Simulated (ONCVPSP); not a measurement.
# Pseudopotential generation for samarium: ONCV, LDA (Perdew-Wang 92)

Aim: build the potential from the settings below, then test how well it stands in for the atom: other configurations, scattering, ghost states and the plane-wave cutoff that it needs.

Program: ONCVPSP 4.0.1.1 (patched build). Reference atom: LDA (Perdew-Wang 92), scalar-relativistic, spherical and spin-unpolarised. All values are calculated.

**1. Settings**

Typed settings, in words:

| Item | Value |
| --- | --- |
| element | samarium (Sm, Z = 62) |
| type | optimised norm-conserving Vanderbilt (ONCV) |
| frozen core | [Kr] 4d10 |
| valence charge | 16 |
| reference configuration | 4f6 5s2 5p6 (charge +2) |
| partial waves | 5s: rc 2.25 bohr, ncon 4, nbas 9, qcut 5.4 1/bohr, 2 projectors, debl 2.5 Ha; 5p: rc 2.25 bohr, ncon 5, nbas 9, qcut 6.6 1/bohr, 3 projectors, debl 1.4 Ha; d scattering state at 0.05 Ha: rc 1.95 bohr, ncon 4, nbas 7, qcut 4.3 1/bohr, 2 projectors, debl 1.1 Ha; 4f: rc 0.80 bohr, ncon 4, nbas 8, qcut 13.6 1/bohr, local |
| local potential | the f channel |
| core correction | Teter function, fcfact 2.75, rcfact 1.05 |

The outer shells as boxes (Hund's rule for the drawing; the calculation is spin-unpolarised):

```
[Kr] core
4d [↑↓][↑↓][↑↓][↑↓][↑↓]
4f [↑ ][↑ ][↑ ][↑ ][↑ ][↑ ][  ]
5s [↑↓]
5p [↑↓][↑↓][↑↓]
```

The nodes and maxima of the atom's own shells, from an earlier all-electron run, set the scale for the radii.

All-electron outer shells of the reference configuration (LDA (PZ), scalar-relativistic, ld1.x):

| shell | level (eV) | outermost node (bohr) | outermost maximum (bohr) |
| --- | --- | --- | --- |
| 5p | -36.72 | 0.74 | 1.43 |
| 4f | -16.00 | – | 0.61 |
| 6s | -13.79 | 1.67 | 3.19 |
| 5d | -13.78 | 0.84 | 2.03 |
| 6p | -9.68 | 1.98 | 3.90 |

**2. Generation**

File Sm.dat:

```
# ATOM AND REFERENCE CONFIGURATION
# atsym  z   nc   nv     iexc    psfile
  Sm 62.00    9    3  -001012      upf
#
#   n    l    f
    1    0    2.00
    2    0    2.00
    2    1    6.00
    3    0    2.00
    3    1    6.00
    3    2   10.00
    4    0    2.00
    4    1    6.00
    4    2   10.00
    4    3    6.00
    5    0    2.00
    5    1    6.00
#
# PSEUDOPOTENTIAL AND OPTIMIZATION
# lmax
    3
#
#   l,   rc,      ep,       ncon, nbas, qcut
    0    2.25    0.00    4    9    5.40
    1    2.25    0.00    5    9    6.60
    2    1.95    0.05    4    7    4.30
    3    0.80    0.00    4    8   13.60
#
# LOCAL POTENTIAL
# lloc, lpopt,  rc(5),   dvloc0
    3    5    0.80    0.00
#
# VANDERBILT-KLEINMAN-BYLANDER PROJECTORs
# l, nproj, debl
    0    2    2.50
    1    3    1.40
    2    2    1.10
    3    0    2.20
#
# MODEL CORE CHARGE
# icmod, fcfact, rcfact
    3    2.75    1.05
#
# LOG DERIVATIVE ANALYSIS
# epsh1, epsh2, depsh
   -4.00    5.00    0.02
#
# OUTPUT GRID
# rlmax, drl
    6.00    0.01
#
# TEST CONFIGURATIONS
# ncnf
    4
# nvcnf
#   n    l    f
    4
    4    3    6.00
    5    0    2.00
    5    1    6.00
    6    0    2.00
#
    4
    4    3    6.00
    5    0    2.00
    5    1    6.00
    6    0    1.00
#
    3
    4    3    5.00
    5    0    2.00
    5    1    6.00
#
    4
    4    3    6.00
    5    0    2.00
    5    1    6.00
    6    1    1.00
#
```

Command:

```sh
$ oncvpsp.x < Sm.dat > Sm.out
```

What the program wrote to Sm.out (without the consistency checks and plot data):

```text
ONCVPSP  (Optimized Norm-Conservinng Vanderbilt PSeudopotential)
scalar-relativistic version 4.0.1.1, modified

#   n    l    f        energy (Ha)
    1    0    2.00    -1.7142953E+03
    2    0    2.00    -2.8058167E+02
    2    1    6.00    -2.5045300E+02
    3    0    2.00    -6.1834139E+01
    3    1    6.00    -5.2415669E+01
    3    2   10.00    -3.9636038E+01
    4    0    2.00    -1.2659899E+01
    4    1    6.00    -9.5631886E+00
    4    2   10.00    -5.2184328E+00
    4    3    6.00    -5.8805116E-01
    5    0    2.00    -2.0901896E+00
    5    1    6.00    -1.3495150E+00

Reference configufation results
  iterations    28
  all-electron total energy (Ha)   -1.04193571D+04

Begin loop to  construct optimized pseudo wave functions
and semi-local pseudopoentials for all angular momenta

WARNING wellstate: moderately localized bound state found for n= 6 l=  0
WARNING scattering state with energy  0.05000000
WARNING will be used for the first projector

   Wellstate for l =  0  n =  7
     eigenvalue =   0.0500
     asymptotic potential =   0.5500
     half-point radius =  5.9613

Calculating optimized projector #   1

 for l=   0

    Fraction of norm inside rc  0.949423
    Optimizing pswf for qcut=   5.41 a_B^-1,  ecut=  14.62 Ha
    Residual kinetic energy error=  2.69D-06 Ha

    Energy error per electron        Cutoff
         Ha          eV             Ha
         0.01000     0.27211        7.07
         0.00100     0.02721       10.00
         0.00010     0.00272       11.94
         0.00001     0.00027       13.84

Calculating optimized projector #   2

 for l=   0

    Fraction of norm inside rc  0.080894
    Optimizing pswf for qcut=   5.41 a_B^-1,  ecut=  14.62 Ha
    Residual kinetic energy error=  6.13D-06 Ha

    Energy error per electron        Cutoff
         Ha          eV             Ha
         0.01000     0.27211        6.15
         0.00100     0.02721        9.78
         0.00010     0.00272       12.19
         0.00001     0.00027       14.34

   Wellstate for l =  1  n =  7
     eigenvalue =   0.0505
     asymptotic potential =   0.5505
     half-point radius =  7.6936

   Wellstate for l =  1  n =  8
     eigenvalue =   1.4505
     asymptotic potential =   1.9505
     half-point radius =  4.9664

Calculating optimized projector #   1

 for l=   1

    Fraction of norm inside rc  0.860105
    Optimizing pswf for qcut=   6.59 a_B^-1,  ecut=  21.72 Ha
    Residual kinetic energy error=  1.81D-06 Ha

    Energy error per electron        Cutoff
         Ha          eV             Ha
         0.01000     0.27211        8.87
         0.00100     0.02721       14.15
         0.00010     0.00272       17.39
         0.00001     0.00027       19.80

Calculating optimized projector #   2

 for l=   1

    Fraction of norm inside rc  0.052792
    Optimizing pswf for qcut=   6.59 a_B^-1,  ecut=  21.72 Ha
    Residual kinetic energy error=  9.26D-07 Ha

    Energy error per electron        Cutoff
         Ha          eV             Ha
         0.01000     0.27211        4.09
         0.00100     0.02721       12.01
         0.00010     0.00272       16.20
         0.00001     0.00027       19.12

Calculating optimized projector #   3

 for l=   1

    Fraction of norm inside rc  0.089974
    Optimizing pswf for qcut=   6.59 a_B^-1,  ecut=  21.72 Ha
    Residual kinetic energy error=  5.64D-06 Ha

    Energy error per electron        Cutoff
         Ha          eV             Ha
         0.01000     0.27211        6.02
         0.00100     0.02721       14.74
         0.00010     0.00272       18.37
         0.00001     0.00027       21.09

WARNING wellstate: moderately localized bound state found for n= 5 l=  2
WARNING scattering state with energy  0.05000000
WARNING will be used for the first projector

   Wellstate for l =  2  n =  6
     eigenvalue =   0.0500
     asymptotic potential =   0.5500
     half-point radius =  5.4234

   Wellstate for l =  2  n =  7
     eigenvalue =   1.1500
     asymptotic potential =   1.6500
     half-point radius =  4.5079

Calculating optimized projector #   1

 for l=   2

    Fraction of norm inside rc  0.139095
    Optimizing pswf for qcut=   4.30 a_B^-1,  ecut=   9.23 Ha
    Residual kinetic energy error=  8.51D-05 Ha

    Energy error per electron        Cutoff
         Ha          eV             Ha
         0.01000     0.27211        5.28
         0.00100     0.02721        7.30
         0.00010     0.00272        9.24
         0.00001     0.00027       16.36

Calculating optimized projector #   2

 for l=   2

    Fraction of norm inside rc  0.099640
    Optimizing pswf for qcut=   4.30 a_B^-1,  ecut=   9.23 Ha
    Residual kinetic energy error=  3.36D-04 Ha

    Energy error per electron        Cutoff
         Ha          eV             Ha
         0.01000     0.27211        6.25
         0.00100     0.02721        8.37
         0.00010     0.00272       10.16
         0.00001     0.00027       23.49

Calculating optimized projector #   1

 for l=   3

    Fraction of norm inside rc  0.464961
    Optimizing pswf for qcut=  13.60 a_B^-1,  ecut=  92.52 Ha
    Residual kinetic energy error=  8.08D-02 Ha

    Energy error per electron        Cutoff
         Ha          eV             Ha
         0.01000     0.27211      334.93
         0.00100     0.02721      421.60
         0.00010     0.00272      549.57

Construct Vanderbilt / Kleinmman-Bylander projectors

B matrix Hermiticity error, ll=   0
   1   2   -1.7356E-04

  Orthonormal projector coefficients  2.8829E+01  1.6264E+00

B matrix Hermiticity error, ll=   1
   1   2   -9.0661E-05
   1   3    2.0248E-04
   2   3    4.2701E-05

  Orthonormal projector coefficients  2.4827E+01  2.1465E+00  2.5407E-01

B matrix Hermiticity error, ll=   2
   1   2    4.9644E-05

  Orthonormal projector coefficients  1.1514E+01  6.5710E-01

Model core correction analysis
  based on d2Exc/dn_idn_j

d2excae - all-electron derivatives

   -1.775206D-02   -1.265945D-02   -1.015884D-02
   -1.265923D-02   -2.314129D-02   -2.077330D-02
   -1.015863D-02   -2.077325D-02   -2.134174D-02

d2excps - pseudofunction derivatives with no core correction

   -4.792544D-02   -2.344792D-02   -1.455160D-02
   -2.344846D-02   -2.571385D-02   -2.250424D-02
   -1.455165D-02   -2.250417D-02   -2.344769D-02

rms 2nd derivative error    1.154157E-02

rmatch, rhocmatch    0.9909    8.3490

Teter function model core charge with specified parameters

d2excps - pseudofunction derivatives with core correction

   -4.004190D-02   -2.101787D-02   -1.371999D-02
   -2.101800D-02   -2.444537D-02   -2.199391D-02
   -1.371989D-02   -2.199382D-02   -2.316667D-02

rms 2nd derivative error    8.627760E-03

Pseudoatom total energy  -80.443469

Diagnostic tests using Vanderbilt-Kleinman-Bylander pseudopotentials
  1 or more projectors used as specified by nproj input data

   l    rcore       rmatch      e in        delta e   norm test  slope test

   0   2.2622671   2.3309545  -2.0901896   0.0000008   1.0001249   1.0001200
   0   2.2622671   2.3309545   0.0500000   0.0000114   1.0001491   1.0001491

   1   2.2622671   2.3309545  -1.3495150  -0.0000006   1.0000943   1.0001012
   1   2.2622671   2.3309545   0.0504850   0.0000106   1.0002086   1.0002086
   1   2.2622671   2.3309545   1.4504850   0.0000383   1.0002154   1.0002154

   2   1.9597124   2.0192135   0.0500000   0.0000075   1.0001668   1.0001668
   2   1.9597124   2.0192135   1.1500000   0.0000035   1.0002212   1.0002212

   3   0.8036986   0.8281006  -0.5880512   0.0002401   1.0000625   0.9997590

 Testing for bound ghosts
   n   l    E NL Schr. Eq   E Basis Diag.   E Cutoff

       0                      -12.033024     68.56  WARNING - GHOST(-)
   1   0       -2.090189       -2.047229     68.56

       1                       -5.043524     97.90  WARNING - GHOST(-)
   2   1       -1.349516       -1.346926     97.90

       2                       -2.237555     67.47  WARNING - GHOST(-)
       2                       -0.499211     67.47  WARNING - GHOST(-)

 Testing for highly-localized positive-energy ghosts
       l    <radius>/rc     E Basis Diag.   E Cutoff

Test configuration 0

   n   l     f        eae           eps        diff
   1   0  2.0000-1714.29529892
   2   0  2.0000 -280.58167255
   2   1  6.0000 -250.45299677
   3   0  2.0000  -61.83413885
   3   1  6.0000  -52.41566922
   3   2 10.0000  -39.63603759
   4   0  2.0000  -12.65989930
   4   1  6.0000   -9.56318857
   4   2 10.0000   -5.21843285
   4   3  6.0000   -0.58805116   -0.58781104    2.40D-04
   5   0  2.0000   -2.09018958   -2.09018880    7.78D-07
   5   1  6.0000   -1.34951500   -1.34951562   -6.17D-07

    Total energies and differences
      AE_ref= -1.04193571D+04  AE_tst= -1.04193571D+04  dif=  0.00D+00
      PS_ref= -8.04434688D+01  PS_tst= -8.04434688D+01  dif=  5.68D-14
      PSP excitation error= -5.68D-14

Test configuration 1

   n   l     f        eae           eps        diff
   1   0  2.0000-1713.80170275
   2   0  2.0000 -280.09095921
   2   1  6.0000 -249.96194935
   3   0  2.0000  -61.34693434
   3   1  6.0000  -51.92839324
   3   2 10.0000  -39.14843123
   4   0  2.0000  -12.17138602
   4   1  6.0000   -9.07420204
   4   2 10.0000   -4.72869248
   4   3  6.0000   -0.09804362   -0.09715181    8.92D-04
   5   0  2.0000   -1.59468649   -1.59523305   -5.47D-04
   5   1  6.0000   -0.85713481   -0.85718637   -5.16D-05
   6   0  2.0000   -0.13676423   -0.13680877   -4.45D-05

    Total energies and differences
      AE_ref= -1.04193571D+04  AE_tst= -1.04199982D+04  dif= -6.41D-01
      PS_ref= -8.04434688D+01  PS_tst= -8.10845293D+01  dif= -6.41D-01
      PSP excitation error=  6.69D-06

Test configuration 2

   n   l     f        eae           eps        diff
   1   0  2.0000-1714.02969378
   2   0  2.0000 -280.31787033
   2   1  6.0000 -250.18899629
   3   0  2.0000  -61.57247086
   3   1  6.0000  -52.15395898
   3   2 10.0000  -39.37412686
   4   0  2.0000  -12.39748236
   4   1  6.0000   -9.30049500
   4   2 10.0000   -4.95530319
   4   3  6.0000   -0.32495838   -0.32425623    7.02D-04
   5   0  2.0000   -1.82399725   -1.82431168   -3.14D-04
   5   1  6.0000   -1.08559064   -1.08564453   -5.39D-05
   6   0  1.0000   -0.31886942   -0.31892555   -5.61D-05

    Total energies and differences
      AE_ref= -1.04193571D+04  AE_tst= -1.04197720D+04  dif= -4.15D-01
      PS_ref= -8.04434688D+01  PS_tst= -8.08585164D+01  dif= -4.15D-01
      PSP excitation error=  1.62D-04

Test configuration 3

   n   l     f        eae           eps        diff
   1   0  2.0000-1714.94093902
   2   0  2.0000 -281.24927781
   2   1  6.0000 -251.11735070
   3   0  2.0000  -62.53109430
   3   1  6.0000  -53.11191427
   3   2 10.0000  -40.32960843
   4   0  2.0000  -13.33824965
   4   1  6.0000  -10.23566465
   4   2 10.0000   -5.88054031
   4   3  5.0000   -1.20376356   -1.21059679   -6.83D-03
   5   0  2.0000   -2.62138297   -2.63145537   -1.01D-02
   5   1  6.0000   -1.84503115   -1.84279394    2.24D-03

    Total energies and differences
      AE_ref= -1.04193571D+04  AE_tst= -1.04184693D+04  dif=  8.88D-01
      PS_ref= -8.04434688D+01  PS_tst= -7.95543343D+01  dif=  8.89D-01
      PSP excitation error= -1.35D-03

Test configuration 4

   n   l     f        eae           eps        diff
   1   0  2.0000-1714.07417145
   2   0  2.0000 -280.36192860
   2   1  6.0000 -250.23305824
   3   0  2.0000  -61.61595088
   3   1  6.0000  -52.19744359
   3   2 10.0000  -39.41768172
   4   0  2.0000  -12.44135671
   4   1  6.0000   -9.34447191
   4   2 10.0000   -4.99944788
   4   3  6.0000   -0.36913215   -0.36909573    3.64D-05
   5   0  2.0000   -1.86953179   -1.86968047   -1.49D-04
   5   1  6.0000   -1.13009914   -1.12998853    1.11D-04
   6   1  1.0000   -0.22346280   -0.22344607    1.67D-05

    Total energies and differences
      AE_ref= -1.04193571D+04  AE_tst= -1.04196528D+04  dif= -2.96D-01
      PS_ref= -8.04434688D+01  PS_tst= -8.07392145D+01  dif= -2.96D-01
      PSP excitation error=  8.33D-05
```

Run time: 4.4 s. Hardware: 1 thread of Intel Xeon 6975P-C, shared host.

The projector energies used in the s channel were -2.090, 0.050 Ha; the program set a typed value aside.

Partial waves on a coarse radial grid (AE all-electron, PS pseudo):

| r (bohr) | 5p AE | 5p PS | 5s AE | 5s PS |
| --- | --- | --- | --- | --- |
| 0.113 | 0.0884 | 0.0090 | 0.0232 | 0.0878 |
| 0.225 | 0.2437 | 0.0361 | 0.2986 | 0.1779 |
| 0.338 | -0.1913 | 0.0829 | -0.2517 | 0.2740 |
| 0.450 | -0.4483 | 0.1493 | -0.5337 | 0.3749 |
| 0.563 | -0.3926 | 0.2360 | -0.3891 | 0.4802 |
| 0.675 | -0.1553 | 0.3382 | -0.0376 | 0.5841 |
| 0.788 | 0.1361 | 0.4517 | 0.3381 | 0.6829 |
| 0.900 | 0.4009 | 0.5661 | 0.6396 | 0.7689 |
| 1.013 | 0.6118 | 0.6738 | 0.8454 | 0.8377 |
| 1.125 | 0.7585 | 0.7640 | 0.9579 | 0.8834 |
| 1.238 | 0.8492 | 0.8315 | 0.9974 | 0.9041 |
| 1.350 | 0.8922 | 0.8713 | 0.9834 | 0.8990 |
| 1.463 | 0.8992 | 0.8837 | 0.9337 | 0.8702 |
| 1.575 | 0.8796 | 0.8710 | 0.8633 | 0.8219 |
| 1.688 | 0.8415 | 0.8379 | 0.7815 | 0.7584 |
| 1.800 | 0.7919 | 0.7908 | 0.6969 | 0.6862 |
| 1.913 | 0.7348 | 0.7346 | 0.6132 | 0.6094 |
| 2.025 | 0.6751 | 0.6750 | 0.5346 | 0.5337 |
| 2.138 | 0.6143 | 0.6142 | 0.4617 | 0.4616 |
| 2.250 | 0.5553 | 0.5553 | 0.3964 | 0.3964 |
| 2.363 | 0.4984 | 0.4984 | 0.3379 | 0.3379 |
| 2.475 | 0.4454 | 0.4453 | 0.2869 | 0.2869 |
| 2.588 | 0.3957 | 0.3956 | 0.2422 | 0.2422 |
| 2.700 | 0.3505 | 0.3504 | 0.2040 | 0.2040 |
| 2.813 | 0.3089 | 0.3089 | 0.1709 | 0.1709 |
| 2.925 | 0.2717 | 0.2717 | 0.1430 | 0.1430 |

Densities times 4π (e/bohr³); a dash where the program caps the true core:

| r (bohr) | pseudo valence | true core | model core |
| --- | --- | --- | --- |
| 0.113 | 1.28 | – | 22.12 |
| 0.338 | 15.24 | – | 16.39 |
| 0.563 | 27.5 | 119.2 | 8.842 |
| 0.788 | 12.27 | 34.43 | 3.322 |
| 1.013 | 7.895 | 7.118 | 0.791 |
| 1.238 | 5.53 | 1.365 | 0.09448 |
| 1.463 | 3.731 | 0.2625 | 0.002005 |
| 1.688 | 2.297 | 0.05156 | 0.0004417 |
| 1.913 | 1.302 | 0.01038 | 0.0001394 |
| 2.138 | 0.7035 | 0.002134 | 6.021e-06 |
| 2.363 | 0.3711 | 0.0004458 | 1.658e-05 |
| 2.588 | 0.1934 | 9.439e-05 | 5.139e-08 |
| 2.813 | 0.1001 | 2.013e-05 | 2.3e-06 |

**3. The configuration tests of the same run**


The tests as a table, with energies relative to 4f6 5s2 5p6.

| valence configuration | charge | ΔE all-electron (eV) | error AE − PS (meV) |
| --- | --- | --- | --- |
| 4f6 5s2 5p6 6s1 | +1 | -11.290 | +4.4 |
| 4f5 5s2 5p6 | +3 | 24.158 | -37 |
| 4f6 5s2 5p6 6p1 | +1 | -8.045 | +2.3 |

**4. Logarithmic derivatives**

Taken from the files of the generation run. The phase is arctan(r·R′/R) of the radial function R, unwrapped, with energies in Ha. A pole is an energy at which the radial function vanishes at the test radius. The pseudo phase is shifted by a multiple of π to meet the all-electron one at the reference energy. Levels narrower than the energy grid can be missing from the poles. The last column is the largest difference on the grid between −0.5 and +0.5 Ha.

| channel | radius (bohr) | reference (Ha) | poles AE | poles PS | window around the reference with phases within 0.05 rad (Ha) | largest difference near zero (rad) |
| --- | --- | --- | --- | --- | --- | --- |
| s | 2.29 | -2.09 | -1.86, 3.13 | -1.86, 3.01 | below 4.1 | 0.000 |
| p | 2.29 | -1.35 | -0.90, 4.12 | -0.90, 4.12 | the whole range | 0.000 |
| d | 1.98 | 0.05 | 1.39 | -2.25, 1.39 | -2.2 to 4.0 | 0.000 |
| f | 0.81 | -0.59 | 4.41 | none | -3.1 to 5.0 | 0.004 |

Phases (rad) along the scan:

| E (Ha) | f AE | f PS | s AE | s PS |
| --- | --- | --- | --- | --- |
| -3.98 | 0.447 | 0.505 | 1.319 | 1.319 |
| -3.50 | 0.272 | 0.328 | 1.271 | 1.271 |
| -3.02 | 0.060 | 0.110 | 1.171 | 1.171 |
| -2.54 | -0.176 | -0.141 | 0.723 | 0.722 |
| -2.06 | -0.416 | -0.396 | -1.384 | -1.384 |
| -1.58 | -0.636 | -0.627 | -1.694 | -1.694 |
| -1.10 | -0.820 | -0.818 | -1.839 | -1.840 |
| -0.62 | -0.969 | -0.969 | -2.029 | -2.029 |
| -0.14 | -1.088 | -1.087 | -2.493 | -2.493 |
| 0.34 | -1.183 | -1.179 | -3.642 | -3.642 |
| 0.82 | -1.260 | -1.252 | -4.266 | -4.267 |
| 1.30 | -1.323 | -1.312 | -4.475 | -4.477 |
| 1.78 | -1.376 | -1.361 | -4.576 | -4.578 |
| 2.26 | -1.422 | -1.402 | -4.637 | -4.641 |
| 2.74 | -1.462 | -1.437 | -4.682 | -4.689 |
| 3.22 | -1.497 | -1.467 | -4.719 | -4.731 |
| 3.70 | -1.528 | -1.494 | -4.754 | -4.777 |
| 4.18 | -1.558 | -1.518 | -4.792 | -4.844 |
| 4.66 | -1.585 | -1.539 | -4.839 | -5.016 |

**5. Convergence and ghost test**

From the same output: the cutoffs (Ha) at which the residual kinetic energy of the hardest occupied pseudo-wave falls to 1 and 0.1 mHa per electron are 422 Ha and 550 Ha.

The program's own ghost test: GHOST(-) flagged for s at -327.4 eV, p at -137.2 eV, d at -60.9 eV (a further GHOST(-) flag falls on a real empty level of the atom); no localised positive-energy state flagged.

Cutoff (Ha) at which the first wave of each channel reaches a given error (Ha per electron):

| error | s | p | d | f |
| --- | --- | --- | --- | --- |
| 1.0e-02 | 7.1 | 8.9 | 5.3 | 334.9 |
| 3.2e-03 | 8.6 | 12.0 | 6.3 | 392.3 |
| 1.0e-03 | 10.0 | 14.1 | 7.3 | 421.6 |
| 3.2e-04 | 11.0 | 15.9 | 8.3 | 449.1 |
| 1.0e-04 | 11.9 | 17.4 | 9.2 | 549.6 |
| 3.2e-05 | 12.9 | 18.7 | 10.4 | 676.7 |

**6. Summary of results**

| quantity | value |
| --- | --- |
| cutoffs for 1 and 0.1 mHa per electron, occupied waves | 422 Ha and 550 Ha |
| bound ghosts | s at -327.44 eV, p at -137.24 eV, d at -60.89 eV |
| GHOST(+) flags | none at low energy |
| largest test error (AE − PS) | -37 meV, for 4f5 5s2 5p6 |
| largest phase difference near zero energy, channels read | 0.004 rad |
| rms error of d²Exc/dn², without and with the model core | 11.54 and 8.63 mHa |
| projector energies reset by the program | s: -2.090, 0.050 Ha |

What this shows: A bound ghost (s, p, d) makes it unfit for use: electrons can fall into a state that the atom doesn't have. Close by lies the frozen 4s level (-344.5 eV). The worst unpolarised test, 4f5 5s2 5p6, is off by 37 meV on 24.2 eV; by total energies transferability rates as fair. By its cutoff, 422 Ha for the looser tolerance, it is very hard. At the looser tolerance the 4f wave is the slowest; 5p needs 14 Ha. Near zero energy the phases of the channels with partial waves agree within 0.004 rad. The pseudo curves have a pole with no partner nearby in the atom's: d at -2.25 Ha. All of this concerns the isolated atom, not yet a solid.
